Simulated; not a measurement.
# LaAs: one candidate of a structure search, part 2 of 3

The task: take a trial cell of LaAs to zero force and stress.

DFT PBE, scalar-relativistic, plane waves, PAW.

### 3 Coarse relaxation

File input.yaml:

```yaml
crystal:
  lattice:
    - [2.06121788, -5.77151734, 0.0]
    - [2.06121788, 5.77151734, 0.0]
    - [0.0, 0.0, 4.86846143]
  atoms:
    - { symbol: La, position: [0.86900001, 0.13099999, 0.25] }
    - { symbol: La, position: [0.13099999, 0.86900001, 0.75] }
    - { symbol: As, position: [0.58399999, 0.41600001, 0.25] }
    - { symbol: As, position: [0.41600001, 0.58399999, 0.75] }
basis:
  ecutwfc: 420
kpoints:
  mp_grid: { grid: [4, 4, 4] }
hamiltonian:
  xc: pbe
scf:
  occupations: { method: gaussian, width: 0.1 }
  lower_state_search: "off"
output:
  forces: true
  stress: true
  eigenvalues: true
relax:
  adjacent_minimum: "off"
  f_tol: 0.04
  max_steps: 70
  cell: { stress_tol: 0.4 }
```

Run with:

```
> dft run input.yaml --threads 1 --pin off --max-ram 2560MiB --backend cpu --events-out ev --progress --plain --runs-dir out
```

Log:

```text
Warning: RAYON_NUM_THREADS=1 ignored (pool sized by the plan → 1); use --threads N
Engine: dft, aarch64-unknown-linux-gnu
Pseudopotentials: kind: paw
Pseudopotential: La, paw, valence charge 11, recommended cutoff 420 eV (normal), La.paw
Pseudopotential: As, paw, valence charge 15, recommended cutoff 420 eV (normal), As.paw
Functional definition: PBE
  parameter kappa = 0.804
  parameter beta = 0.06672455060314922
  exchange = pbe_x(kappa = kappa, mu = beta*pi^2/3)
  correlation = pbe_c(beta = beta)
Crystal: 4 atoms, lattice volume = 115.834 Å³
Basis set: ecut = 420 eV, 2265 PW (Γ), exchange–correlation on 90×90×72 points (8 copies of the dense FFT grid, shifted against one another)
Bands: 32, of which v1, the nominal top of the filled ones, is band 26 counted from 1 (25 counted from 0)
Symmetry: 8 space group operations
Space group: Cmcm (ITA 63), of the structure as read, at distance tolerance 4.9e-5 Å
k-points: 21 of 64
Non-local potential: La, projectors of the file, l = 0: 3, l = 1: 2, l = 2: 2, l = 3: 3
Non-local potential: As, projectors of the file, l = 0: 2, l = 1: 2, l = 2: 3, l = 3: 1
PAW form: soft (Blöchl's): semilocal exchange-correlation on the pseudo side does not see the compensation charge
PAW one-centre angular grid: La, 590 points (default); XC on 64 Gauss nodes
PAW one-centre angular grid: As, 590 points (default); XC on 64 Gauss nodes
Initial density: superposition of atomic densities (neutral atoms: chi_scale 0, normalization atom), corrected by the library's trained network
Initial wavefunctions: pseudopotential atomic-orbital guess
Functional: x = pbe(κ = 0.804, μ = 0.2195149727645171), c = pbe(β = 0.06672455060314922)
SCF iter   1: F=—  HF=-22217.383877 eV  |F-HF|=—  |Δ(HF+E_count)|=         —  Δρ=3.61e-3  dr2=1.13e-2  ethr=1.77e-3  ⟨swp⟩=5.7  Hψ=2566  notcnv=0
preconditioner: auto → Resta (q_TF=auto, 2.387 Å⁻¹)  ε∞=3.9  [insulator: Δε(μ)=0.158 eV  Ē_g=10.645 eV  σ=0.100 eV  W_gap=0.50  n_scr=26 (ndim 8)  ℏωp=18.3 eV  f_vac=0.000  D(μ)=0.62/eV (n_scr^D=0)  ε∞_Penn≈3.9]
SCF iter   2: F=—  HF=-22217.380873 eV  |F-HF|=—  |Δ(HF+E_count)|=   3.00e-3  Δρ=1.89e-3  dr2=2.42e-3  ethr=2.18e-5  ⟨swp⟩=2.8  Hψ=1271  notcnv=0  defer=30
preconditioner: auto → Kerker (q_TF=auto, 2.387 Å⁻¹)  [metal: Δε(μ)=0.072 eV  Ē_g=10.663 eV  σ=0.100 eV  W_gap=0.35  n_scr=26 (ndim 8)  ℏωp=18.3 eV  f_vac=0.000  D(μ)=0.62/eV (n_scr^D=0)]
SCF iter   3: F=—  HF=-22217.381739 eV  |F-HF|=—  |Δ(HF+E_count)|=   8.66e-4  Δρ=4.35e-4  dr2=2.81e-4  ethr=4.65e-6  ⟨swp⟩=2.0  Hψ=949  notcnv=0  defer=30
SCF iter   4: F=—  HF=-22217.381803 eV  |F-HF|=—  |Δ(HF+E_count)|=   6.41e-5  Δρ=1.34e-4  dr2=5.65e-5  ethr=5.40e-7  ⟨swp⟩=2.0  Hψ=1188  notcnv=0  defer=30
SCF iter   5: F=—  HF=-22217.381792 eV  |F-HF|=—  |Δ(HF+E_count)|=   1.10e-5  Δρ=5.94e-5  dr2=6.74e-6  ethr=1.09e-7  ⟨swp⟩=2.0  Hψ=1211  notcnv=0  defer=30
SCF iter   6: F=—  HF=-22217.381792 eV  |F-HF|=—  |Δ(HF+E_count)|=   1.94e-8  Δρ=2.03e-5  dr2=1.17e-6  ethr=1.30e-8  ⟨swp⟩=2.0  Hψ=732  notcnv=0  defer=30
SCF iter   7: F=-22217.381792 eV  HF=-22217.381792 eV  |F-HF|=4.67e-9  |Δ(HF+E_count)|=   3.35e-8  Δρ=5.50e-6  dr2=5.19e-8  ethr=1.92e-10  ⟨swp⟩=12.3  Hψ=3542  notcnv=0
SCF 1 converged in 7 iterations: F = -22217.381792 eV  dr2 = 5.19e-8
relax step   1: F+E_penalty+E_count = -22217.38179199 eV  Δ(F+E_penalty+E_count) = +0.000e0 eV  max|allowed force component| = 1.227e0 eV/Å  Δτ_max = 0.0000 Å  P = -2.655 GPa  Ω = 115.834 Å³  (7 SCF iters, dr2 threshold 1.00e-7 eV, accepted)
Crystal: 4 atoms, lattice volume = 110.164 Å³
Basis set: ecut = 420 eV, 2123 PW (Γ), exchange–correlation on 90×90×72 points (8 copies of the dense FFT grid, shifted against one another)
Initial density: handed on by an earlier stage of this run
Initial wavefunctions: those handed on with the density
iter 1 solved again at ethr=2.35e-4 eV; its pass at ethr=3.10e-3 eV (dr2=1.22e-1 eV) is discarded
SCF iter   1: F=—  HF=-22217.862141 eV  |F-HF|=—  |Δ(HF+E_count)|=         —  Δρ=1.21e-2  dr2=1.22e-1  ethr=2.35e-4  ⟨swp⟩=1.0  Hψ=4407  notcnv=0
preconditioner: auto → Kerker (q_TF=auto, 2.407 Å⁻¹)  [metal: Δε(μ)=0.097 eV  Ē_g=10.772 eV  σ=0.100 eV  W_gap=0.50  n_scr=26 (ndim 8)  ℏωp=18.7 eV  f_vac=0.000  D(μ)=0.55/eV (n_scr^D=0)]
SCF iter   2: F=—  HF=-22217.835768 eV  |F-HF|=—  |Δ(HF+E_count)|=   2.64e-2  Δρ=6.78e-3  dr2=3.89e-2  ethr=2.35e-4  ⟨swp⟩=1.6  Hψ=692  notcnv=0
SCF iter   3: F=—  HF=-22217.827214 eV  |F-HF|=—  |Δ(HF+E_count)|=   8.55e-3  Δρ=1.03e-3  dr2=1.87e-3  ethr=7.48e-5  ⟨swp⟩=2.0  Hψ=1272  notcnv=0
SCF iter   4: F=—  HF=-22217.827370 eV  |F-HF|=—  |Δ(HF+E_count)|=   1.56e-4  Δρ=3.13e-4  dr2=2.14e-4  ethr=3.59e-6  ⟨swp⟩=2.0  Hψ=1219  notcnv=0
SCF iter   5: F=—  HF=-22217.827246 eV  |F-HF|=—  |Δ(HF+E_count)|=   1.24e-4  Δρ=1.36e-4  dr2=2.87e-5  ethr=4.11e-7  ⟨swp⟩=2.0  Hψ=1218  notcnv=0
SCF iter   6: F=—  HF=-22217.827255 eV  |F-HF|=—  |Δ(HF+E_count)|=   9.90e-6  Δρ=5.30e-5  dr2=4.37e-6  ethr=5.52e-8  ⟨swp⟩=2.0  Hψ=1219  notcnv=0
SCF iter   7: F=-22217.827256 eV  HF=-22217.827256 eV  |F-HF|=2.56e-8  |Δ(HF+E_count)|=   8.57e-7  Δρ=1.44e-5  dr2=3.71e-7  ethr=7.69e-10  ⟨swp⟩=9.2  Hψ=3772  notcnv=0
SCF 2 converged in 7 iterations: F = -22217.827256 eV  dr2 = 3.71e-7
relax step   2: F+E_penalty+E_count = -22217.82725625 eV  Δ(F+E_penalty+E_count) = -4.455e-1 eV  max|allowed force component| = 6.847e-1 eV/Å  Δτ_max = 0.1988 Å  P = +0.445 GPa  Ω = 110.164 Å³  energy of the carried Pulay correction = +3.744e-4 eV  (7 SCF iters, dr2 threshold 4.00e-7 eV, accepted)
Crystal: 4 atoms, lattice volume = 111.435 Å³
Basis set: ecut = 420 eV, 2143 PW (Γ), exchange–correlation on 90×90×72 points (8 copies of the dense FFT grid, shifted against one another)
iter 1 solved again at ethr=4.38e-4 eV; its pass at ethr=3.10e-3 eV (dr2=2.28e-1 eV) is discarded
SCF iter   1: F=—  HF=-22218.032229 eV  |F-HF|=—  |Δ(HF+E_count)|=         —  Δρ=1.32e-2  dr2=2.29e-1  ethr=4.38e-4  ⟨swp⟩=1.0  Hψ=4700  notcnv=0
preconditioner: auto → Kerker (q_TF=auto, 2.403 Å⁻¹)  [metal: Δε(μ)=0.065 eV  Ē_g=10.764 eV  σ=0.100 eV  W_gap=0.35  n_scr=26 (ndim 8)  ℏωp=18.6 eV  f_vac=0.000  D(μ)=0.54/eV (n_scr^D=0)]
SCF iter   2: F=—  HF=-22217.984226 eV  |F-HF|=—  |Δ(HF+E_count)|=   4.80e-2  Δρ=7.13e-3  dr2=7.00e-2  ethr=4.38e-4  ⟨swp⟩=2.0  Hψ=716  notcnv=0
SCF iter   3: F=—  HF=-22217.966518 eV  |F-HF|=—  |Δ(HF+E_count)|=   1.77e-2  Δρ=8.41e-4  dr2=7.24e-4  ethr=1.35e-4  ⟨swp⟩=2.0  Hψ=1288  notcnv=0
SCF iter   4: F=—  HF=-22217.966776 eV  |F-HF|=—  |Δ(HF+E_count)|=   2.58e-4  Δρ=2.10e-4  dr2=9.59e-5  ethr=1.39e-6  ⟨swp⟩=2.0  Hψ=1219  notcnv=0
SCF iter   5: F=—  HF=-22217.966763 eV  |F-HF|=—  |Δ(HF+E_count)|=   1.30e-5  Δρ=9.94e-5  dr2=2.19e-5  ethr=1.84e-7  ⟨swp⟩=2.0  Hψ=1219  notcnv=0
SCF iter   6: F=—  HF=-22217.966754 eV  |F-HF|=—  |Δ(HF+E_count)|=   8.65e-6  Δρ=4.62e-5  dr2=3.66e-6  ethr=4.21e-8  ⟨swp⟩=2.0  Hψ=1220  notcnv=0
SCF iter   7: F=-22217.966755 eV  HF=-22217.966755 eV  |F-HF|=2.16e-8  |Δ(HF+E_count)|=   2.13e-7  Δρ=1.09e-5  dr2=2.13e-7  ethr=7.69e-10  ⟨swp⟩=8.8  Hψ=3873  notcnv=0
SCF 3 converged in 7 iterations: F = -22217.966755 eV  dr2 = 2.13e-7
relax step   3: F+E_penalty+E_count = -22217.96675464 eV  Δ(F+E_penalty+E_count) = -1.395e-1 eV  max|allowed force component| = 9.572e-2 eV/Å  Δτ_max = 0.1952 Å  P = +0.104 GPa  Ω = 111.435 Å³  energy of the carried Pulay correction = +2.889e-4 eV  (7 SCF iters, dr2 threshold 4.00e-7 eV, accepted)
Crystal: 4 atoms, lattice volume = 111.058 Å³
Basis set: ecut = 420 eV, 2147 PW (Γ), exchange–correlation on 90×90×72 points (8 copies of the dense FFT grid, shifted against one another)
iter 1 solved again at ethr=3.18e-5 eV; its pass at ethr=3.10e-3 eV (dr2=1.66e-2 eV) is discarded
SCF iter   1: F=—  HF=-22218.002394 eV  |F-HF|=—  |Δ(HF+E_count)|=         —  Δρ=2.68e-3  dr2=1.72e-2  ethr=3.18e-5  ⟨swp⟩=1.8  Hψ=4739  notcnv=0
preconditioner: auto → Kerker (q_TF=auto, 2.404 Å⁻¹)  [metal: Δε(μ)=0.061 eV  Ē_g=10.785 eV  σ=0.100 eV  W_gap=0.32  n_scr=26 (ndim 8)  ℏωp=18.6 eV  f_vac=0.000  D(μ)=1.13/eV (n_scr^D=4)]
SCF iter   2: F=—  HF=-22217.999574 eV  |F-HF|=—  |Δ(HF+E_count)|=   2.82e-3  Δρ=1.78e-3  dr2=8.35e-3  ethr=3.18e-5  ⟨swp⟩=1.0  Hψ=672  notcnv=0
SCF iter   3: F=—  HF=-22217.997219 eV  |F-HF|=—  |Δ(HF+E_count)|=   2.35e-3  Δρ=3.02e-4  dr2=1.20e-4  ethr=1.61e-5  ⟨swp⟩=2.0  Hψ=846  notcnv=0
SCF iter   4: F=—  HF=-22217.997238 eV  |F-HF|=—  |Δ(HF+E_count)|=   1.86e-5  Δρ=1.28e-4  dr2=3.18e-5  ethr=2.32e-7  ⟨swp⟩=2.0  Hψ=1219  notcnv=0
SCF iter   5: F=—  HF=-22217.997223 eV  |F-HF|=—  |Δ(HF+E_count)|=   1.46e-5  Δρ=4.86e-5  dr2=5.05e-6  ethr=6.11e-8  ⟨swp⟩=2.0  Hψ=1219  notcnv=0
SCF iter   6: F=—  HF=-22217.997224 eV  |F-HF|=—  |Δ(HF+E_count)|=   8.47e-7  Δρ=1.71e-5  dr2=4.91e-7  ethr=9.71e-9  ⟨swp⟩=2.7  Hψ=989  notcnv=0
SCF iter   7: F=-22217.997224 eV  HF=-22217.997224 eV  |F-HF|=9.26e-9  |Δ(HF+E_count)|=   1.44e-7  Δρ=5.05e-6  dr2=3.97e-8  ethr=7.69e-10  ⟨swp⟩=10.8  Hψ=3719  notcnv=0
SCF 4 converged in 7 iterations: F = -22217.997224 eV  dr2 = 3.97e-8
relax step   4: F+E_penalty+E_count = -22217.99722396 eV  Δ(F+E_penalty+E_count) = -3.047e-2 eV  max|allowed force component| = 4.779e-2 eV/Å  Δτ_max = 0.0232 Å  P = +0.747 GPa  Ω = 111.058 Å³  energy of the carried Pulay correction = +3.142e-4 eV  (7 SCF iters, dr2 threshold 4.00e-7 eV, accepted)
Crystal: 4 atoms, lattice volume = 112.596 Å³
Basis set: ecut = 420 eV, 2187 PW (Γ), exchange–correlation on 90×90×72 points (8 copies of the dense FFT grid, shifted against one another)
iter 1 solved again at ethr=5.95e-6 eV; its pass at ethr=3.10e-3 eV (dr2=3.09e-3 eV) is discarded
SCF iter   1: F=—  HF=-22218.005744 eV  |F-HF|=—  |Δ(HF+E_count)|=         —  Δρ=1.32e-3  dr2=3.27e-3  ethr=5.95e-6  ⟨swp⟩=2.3  Hψ=5143  notcnv=0
preconditioner: auto → Kerker (q_TF=auto, 2.399 Å⁻¹)  [metal: Δε(μ)=0.089 eV  Ē_g=10.762 eV  σ=0.100 eV  W_gap=0.45  n_scr=26 (ndim 8)  ℏωp=18.5 eV  f_vac=0.000  D(μ)=0.99/eV (n_scr^D=2)]
SCF iter   2: F=—  HF=-22218.005162 eV  |F-HF|=—  |Δ(HF+E_count)|=   5.82e-4  Δρ=8.54e-4  dr2=1.40e-3  ethr=5.95e-6  ⟨swp⟩=1.2  Hψ=685  notcnv=0
SCF iter   3: F=—  HF=-22218.004882 eV  |F-HF|=—  |Δ(HF+E_count)|=   2.79e-4  Δρ=1.77e-4  dr2=4.06e-5  ethr=2.70e-6  ⟨swp⟩=3.0  Hψ=1208  notcnv=0
SCF iter   4: F=—  HF=-22218.004875 eV  |F-HF|=—  |Δ(HF+E_count)|=   7.26e-6  Δρ=9.13e-5  dr2=1.38e-5  ethr=7.80e-8  ⟨swp⟩=2.0  Hψ=1211  notcnv=0
SCF iter   5: F=—  HF=-22218.004876 eV  |F-HF|=—  |Δ(HF+E_count)|=   4.44e-7  Δρ=3.56e-5  dr2=2.36e-6  ethr=2.65e-8  ⟨swp⟩=2.0  Hψ=1219  notcnv=0
SCF iter   6: F=-22218.004876 eV  HF=-22218.004876 eV  |F-HF|=7.39e-10  |Δ(HF+E_count)|=   1.92e-7  Δρ=1.09e-5  dr2=2.26e-7  ethr=7.69e-10  ⟨swp⟩=8.6  Hψ=4049  notcnv=0
SCF 5 converged in 6 iterations: F = -22218.004876 eV  dr2 = 2.26e-7
relax step   5: F+E_penalty+E_count = -22218.00487570 eV  Δ(F+E_penalty+E_count) = -7.652e-3 eV  max|allowed force component| = 5.887e-2 eV/Å  Δτ_max = 0.0019 Å  P = -0.021 GPa  Ω = 112.596 Å³  energy of the carried Pulay correction = +2.116e-4 eV  (6 SCF iters, dr2 threshold 4.00e-7 eV, accepted)
Crystal: 4 atoms, lattice volume = 112.674 Å³
Basis set: ecut = 420 eV, 2195 PW (Γ), exchange–correlation on 90×90×72 points (8 copies of the dense FFT grid, shifted against one another)
iter 1 solved again at ethr=3.75e-6 eV; its pass at ethr=3.10e-3 eV (dr2=1.95e-3 eV) is discarded
SCF iter   1: F=—  HF=-22218.005904 eV  |F-HF|=—  |Δ(HF+E_count)|=         —  Δρ=6.07e-4  dr2=2.01e-3  ethr=3.75e-6  ⟨swp⟩=2.5  Hψ=3924  notcnv=0
preconditioner: auto → Kerker (q_TF=auto, 2.398 Å⁻¹)  [metal: Δε(μ)=0.082 eV  Ē_g=10.761 eV  σ=0.100 eV  W_gap=0.41  n_scr=26 (ndim 8)  ℏωp=18.5 eV  f_vac=0.000  D(μ)=0.97/eV (n_scr^D=2)]
SCF iter   2: F=—  HF=-22218.005655 eV  |F-HF|=—  |Δ(HF+E_count)|=   2.49e-4  Δρ=3.94e-4  dr2=9.82e-4  ethr=3.75e-6  ⟨swp⟩=1.0  Hψ=672  notcnv=0
SCF iter   3: F=—  HF=-22218.005433 eV  |F-HF|=—  |Δ(HF+E_count)|=   2.22e-4  Δρ=8.92e-5  dr2=9.20e-6  ethr=1.89e-6  ⟨swp⟩=2.0  Hψ=922  notcnv=0
SCF iter   4: F=—  HF=-22218.005438 eV  |F-HF|=—  |Δ(HF+E_count)|=   4.15e-6  Δρ=4.94e-5  dr2=3.93e-6  ethr=1.77e-8  ⟨swp⟩=2.0  Hψ=1219  notcnv=0
SCF iter   5: F=—  HF=-22218.005437 eV  |F-HF|=—  |Δ(HF+E_count)|=   5.93e-7  Δρ=2.07e-5  dr2=1.30e-6  ethr=7.57e-9  ⟨swp⟩=2.0  Hψ=1201  notcnv=0
SCF iter   6: F=-22218.005437 eV  HF=-22218.005437 eV  |F-HF|=5.78e-8  |Δ(HF+E_count)|=   1.09e-7  Δρ=6.79e-6  dr2=1.22e-7  ethr=4.17e-10  ⟨swp⟩=7.4  Hψ=4122  notcnv=0
SCF 6 converged in 6 iterations: F = -22218.005437 eV  dr2 = 1.22e-7
relax step   6: F+E_penalty+E_count = -22218.00543681 eV  Δ(F+E_penalty+E_count) = -5.611e-4 eV  max|allowed force component| = 8.053e-3 eV/Å  Δτ_max = 0.0081 Å  P = +0.011 GPa  Ω = 112.674 Å³  energy of the carried Pulay correction = +2.064e-4 eV  (6 SCF iters, dr2 threshold 2.17e-7 eV, accepted)
Basis set: ecut = 420 eV, 2195 PW (Γ), exchange–correlation on 90×90×64 points (8 copies of the dense FFT grid, shifted against one another)
Initial wavefunctions: pseudopotential atomic-orbital guess (no wavefunctions were taken with the density)
iter 1 solved again at ethr=6.14e-8 eV; its pass at ethr=3.10e-3 eV (dr2=3.19e-5 eV) is discarded
SCF iter   1: F=—  HF=-22218.005241 eV  |F-HF|=—  |Δ(HF+E_count)|=         —  Δρ=2.40e-5  dr2=1.88e-7  ethr=6.14e-8  ⟨swp⟩=5.2  Hψ=4709  notcnv=0
preconditioner: auto → Kerker (q_TF=auto, 2.398 Å⁻¹)  [metal: Δε(μ)=0.084 eV  Ē_g=10.759 eV  σ=0.100 eV  W_gap=0.42  n_scr=26 (ndim 8)  ℏωp=18.5 eV  f_vac=0.000  D(μ)=0.97/eV (n_scr^D=2)]
SCF iter   2: F=—  HF=-22218.005270 eV  |F-HF|=—  |Δ(HF+E_count)|=   2.93e-5  Δρ=1.43e-5  dr2=1.23e-7  ethr=3.62e-10  ⟨swp⟩=2.2  Hψ=1234  notcnv=0
SCF iter   3: F=—  HF=-22218.005270 eV  |F-HF|=—  |Δ(HF+E_count)|=   3.04e-7  Δρ=6.15e-6  dr2=4.26e-8  ethr=2.36e-10  ⟨swp⟩=2.3  Hψ=848  notcnv=0
SCF iter   4: F=—  HF=-22218.005270 eV  |F-HF|=—  |Δ(HF+E_count)|=   4.01e-8  Δρ=1.49e-6  dr2=6.56e-9  ethr=8.19e-11  ⟨swp⟩=3.0  Hψ=1230  notcnv=0
SCF iter   5: F=-22218.005270 eV  HF=-22218.005270 eV  |F-HF|=1.31e-10  |Δ(HF+E_count)|=   1.52e-9  Δρ=3.91e-7  dr2=2.87e-10  ethr=4.92e-12  ⟨swp⟩=6.2  Hψ=2591  notcnv=0
SCF 7 converged in 5 iterations: F = -22218.005270 eV  dr2 = 2.87e-10
relax step   7: F+E_penalty+E_count = -22218.00527050 eV  Δ(F+E_penalty+E_count) = +1.663e-4 eV  max|allowed force component| = 8.024e-3 eV/Å  Δτ_max = 0.0000 Å  P = +0.011 GPa  Ω = 112.674 Å³  stress off target by 1.86e-2 GPa  SCF on the basis re-selected at this cell (its energy is not comparable with the rows above)  (5 SCF iters)
basis re-selected at this cell: Δ(F+E_penalty+E_count) = +1.663e-4 eV, ΔP = +0.000 GPa vs the last step (what re-selecting the basis moved, of the pressure what is left beyond the Pulay correction that the steps carried, after the strain that the cell walked since its last selection, with what the two solves' SCF thresholds leave and, on support functions, any second-order correction that the steps lacked; it is no measure of the basis error at this ecutwfc). The dense FFT grid was sized anew with the basis: this SCF ran on 45×45×32 points, the steps before it on 45×45×36, so part of this shift can come from that change (see relax.cell in the input reference). This SCF's stress stands 1.86e-2 GPa from its target on what of the cell is left free (relax.cell.stress_tol is 4.00e-1 GPa) and its largest allowed force component is 8.02e-3 eV/Å (relax.f_tol is 4.00e-2 eV/Å): within both
SCF converged after 5 iterations
Free energy (F): -22218.005270 eV
Harris-Foulkes:  -22218.005270 eV  (|F-HF|=1.31e-10)
Internal energy: -22218.000411 eV  (E = F + TS)
E sigma→0 (E₀):  -22218.002841 eV
Entropy (-TS):   -0.004859 eV (-1.215 meV/atom)
Fermi energy:    10.791232 eV
--- Per-component energies (eV) ---
  E_band       = -507.482034
  E_kinetic    = 590.217809
  E_local      = -4338.177823  (includes V_loc(G=0)·N_el)
  E_nonlocal   = -1149.166584
  E_hartree    = 2254.448681
  E_xc         = -437.873273
  E_vxc        = -454.686695  (∫ρ·V_xc dr)
  E_paw        = -14504.374500  (= ΣΔE_a)
  E_vpaw       = 335.434066  (= ΣTr[D̂ρ^β])
  E_aug_tail   = 0.000016  (compensation charges beyond the density's cutoff)
  E_ewald      = -4633.074738
  E_smearing   = -0.004859  (= −TS)
  E_closure    = 0.000000  (closes the sum)
  Σ components = -22218.005270   (vs F -22218.005270, Δ=0.00e0)
--- Forces (eV/Å), atoms counted from 1 ---
  atom   1  La     0.00000000    -0.00411720     0.00000000
  atom   2  La     0.00000000     0.00411720     0.00000000
  atom   3  As     0.00000000    -0.00802374     0.00000000
  atom   4  As     0.00000000     0.00802374     0.00000000
  max |Σ_I F_I| component: 1.73e-18 eV/Å
--- Stress (GPa, compression-positive) ---
        0.002611       0.000000       0.000000
        0.000000       0.011824       0.000000
        0.000000       0.000000       0.018624
  P = ⅓ Tr σ = 0.0110 GPa (0.110 kbar)
--- Band table (eV; the first three rows and the last of 21) ---
  k-point 0: bands = ["-23.5558", "-23.5520", "-23.5401", "-23.5368", "-23.5348", "-23.5344", "-23.5267", "-23.5264", "-23.5160", "-23.5156", "-21.6721", "-21.5697", "-5.7655", "-5.5299", "-5.1995", "-5.1848", "-5.1758", "-5.1134", "0.4547", "1.2302", "8.8209", "9.7767", "10.2130", "10.2302", "10.4216", "10.7719", "11.1753", "11.3841", "11.4628", "12.8787", "12.9507", "12.9896"]
  k-point 1: bands = ["-23.5547", "-23.5520", "-23.5396", "-23.5373", "-23.5348", "-23.5345", "-23.5267", "-23.5265", "-23.5159", "-23.5156", "-21.6548", "-21.5823", "-5.6807", "-5.6100", "-5.3541", "-5.2012", "-5.1831", "-5.1727", "0.9017", "1.4928", "8.5003", "8.8001", "9.4501", "9.6042", "9.6991", "10.0203", "11.4329", "11.9397", "12.4805", "12.9469", "12.9475", "12.9495"]
  k-point 2: bands = ["-23.5528", "-23.5528", "-23.5385", "-23.5385", "-23.5347", "-23.5347", "-23.5267", "-23.5267", "-23.5156", "-23.5156", "-21.6162", "-21.6162", "-5.6367", "-5.6367", "-5.4081", "-5.4081", "-5.1635", "-5.1635", "1.5710", "1.5710", "7.9639", "7.9639", "9.1799", "9.1799", "9.3926", "9.3926", "12.5466", "12.5466", "12.6957", "12.6957", "12.9350", "12.9350"]
  k-point 20: bands = ["-23.5525", "-23.5525", "-23.5385", "-23.5385", "-23.5346", "-23.5346", "-23.5268", "-23.5268", "-23.5157", "-23.5157", "-21.6163", "-21.6163", "-5.9138", "-5.9138", "-5.1653", "-5.1653", "-5.1214", "-5.1214", "1.8006", "1.8006", "7.1461", "7.1461", "9.3826", "9.3826", "9.4110", "9.4110", "12.6075", "12.6075", "12.8189", "12.8189", "12.8275", "12.8275"]
--- Relaxed structure (6 steps of the walk, 6 accepted, 1 SCFs on fresh bases) ---
  F+E_penalty+E_count = -22218.00527050 eV   max|allowed force component| = 8.024e-3 eV/Å   (the final SCF, on the basis selected at the relaxed cell)
  cell:  # Å, volume = 112.6744 Å³
    - [2.0625670826198363, -5.900940683593451, 0.0]
    - [2.0625670826198363, 5.900940683593451, 0.0]
    - [0.0, 0.0, 4.6287753026773135]
  atoms:
    - { symbol: La, position: [0.875211463662725, 0.12478853633727494, 0.24999999999999997] }
    - { symbol: La, position: [0.12478853633727494, 0.875211463662725, 0.7499999999999999] }
    - { symbol: As, position: [0.6189451492797328, 0.3810548507202671, 0.24999999999999997] }
    - { symbol: As, position: [0.3810548507202671, 0.6189451492797328, 0.7499999999999999] }
```

It took 46 s on 1 thread of Arm Neoverse V1, shared host; peak memory 0.44 GiB.

Step by step:

```csv
step,energy from step 1 (eV/cell),largest force component (eV/Å),pressure (GPa),volume (Å³)
1,0.0000,1.2266,-2.65,115.83
2,-0.4455,0.6847,0.45,110.16
3,-0.5850,0.0957,0.10,111.44
4,-0.6154,0.0478,0.75,111.06
5,-0.6231,0.0589,-0.02,112.60
6,-0.6236,0.0081,0.01,112.67
7,-0.6235,0.0080,0.01,112.67
```

Step 1 is the start. Step 7 repeats the geometry before it on a plane-wave basis chosen anew for that cell, so its energy need not be comparable with the rows above.

Lengths and angles in the start's conventional setting:

|  | before | after | change |
| --- | --- | --- | --- |
| a (Å) | 4.122 | 4.125 | +0.1 % |
| b (Å) | 11.543 | 11.802 | +2.2 % |
| c (Å) | 4.868 | 4.629 | -4.9 % |
| volume (Å³/atom) | 28.96 | 28.17 | -2.7 % |
| shortest distance (Å) | 3.112 | 3.024 | -2.8 % |
| space group (0.01 Å) | Cmcm | Cmcm | same |

The run keeps the 8 symmetry operations of the start, so it could not have lowered the symmetry.

[end of part 2 of 3]
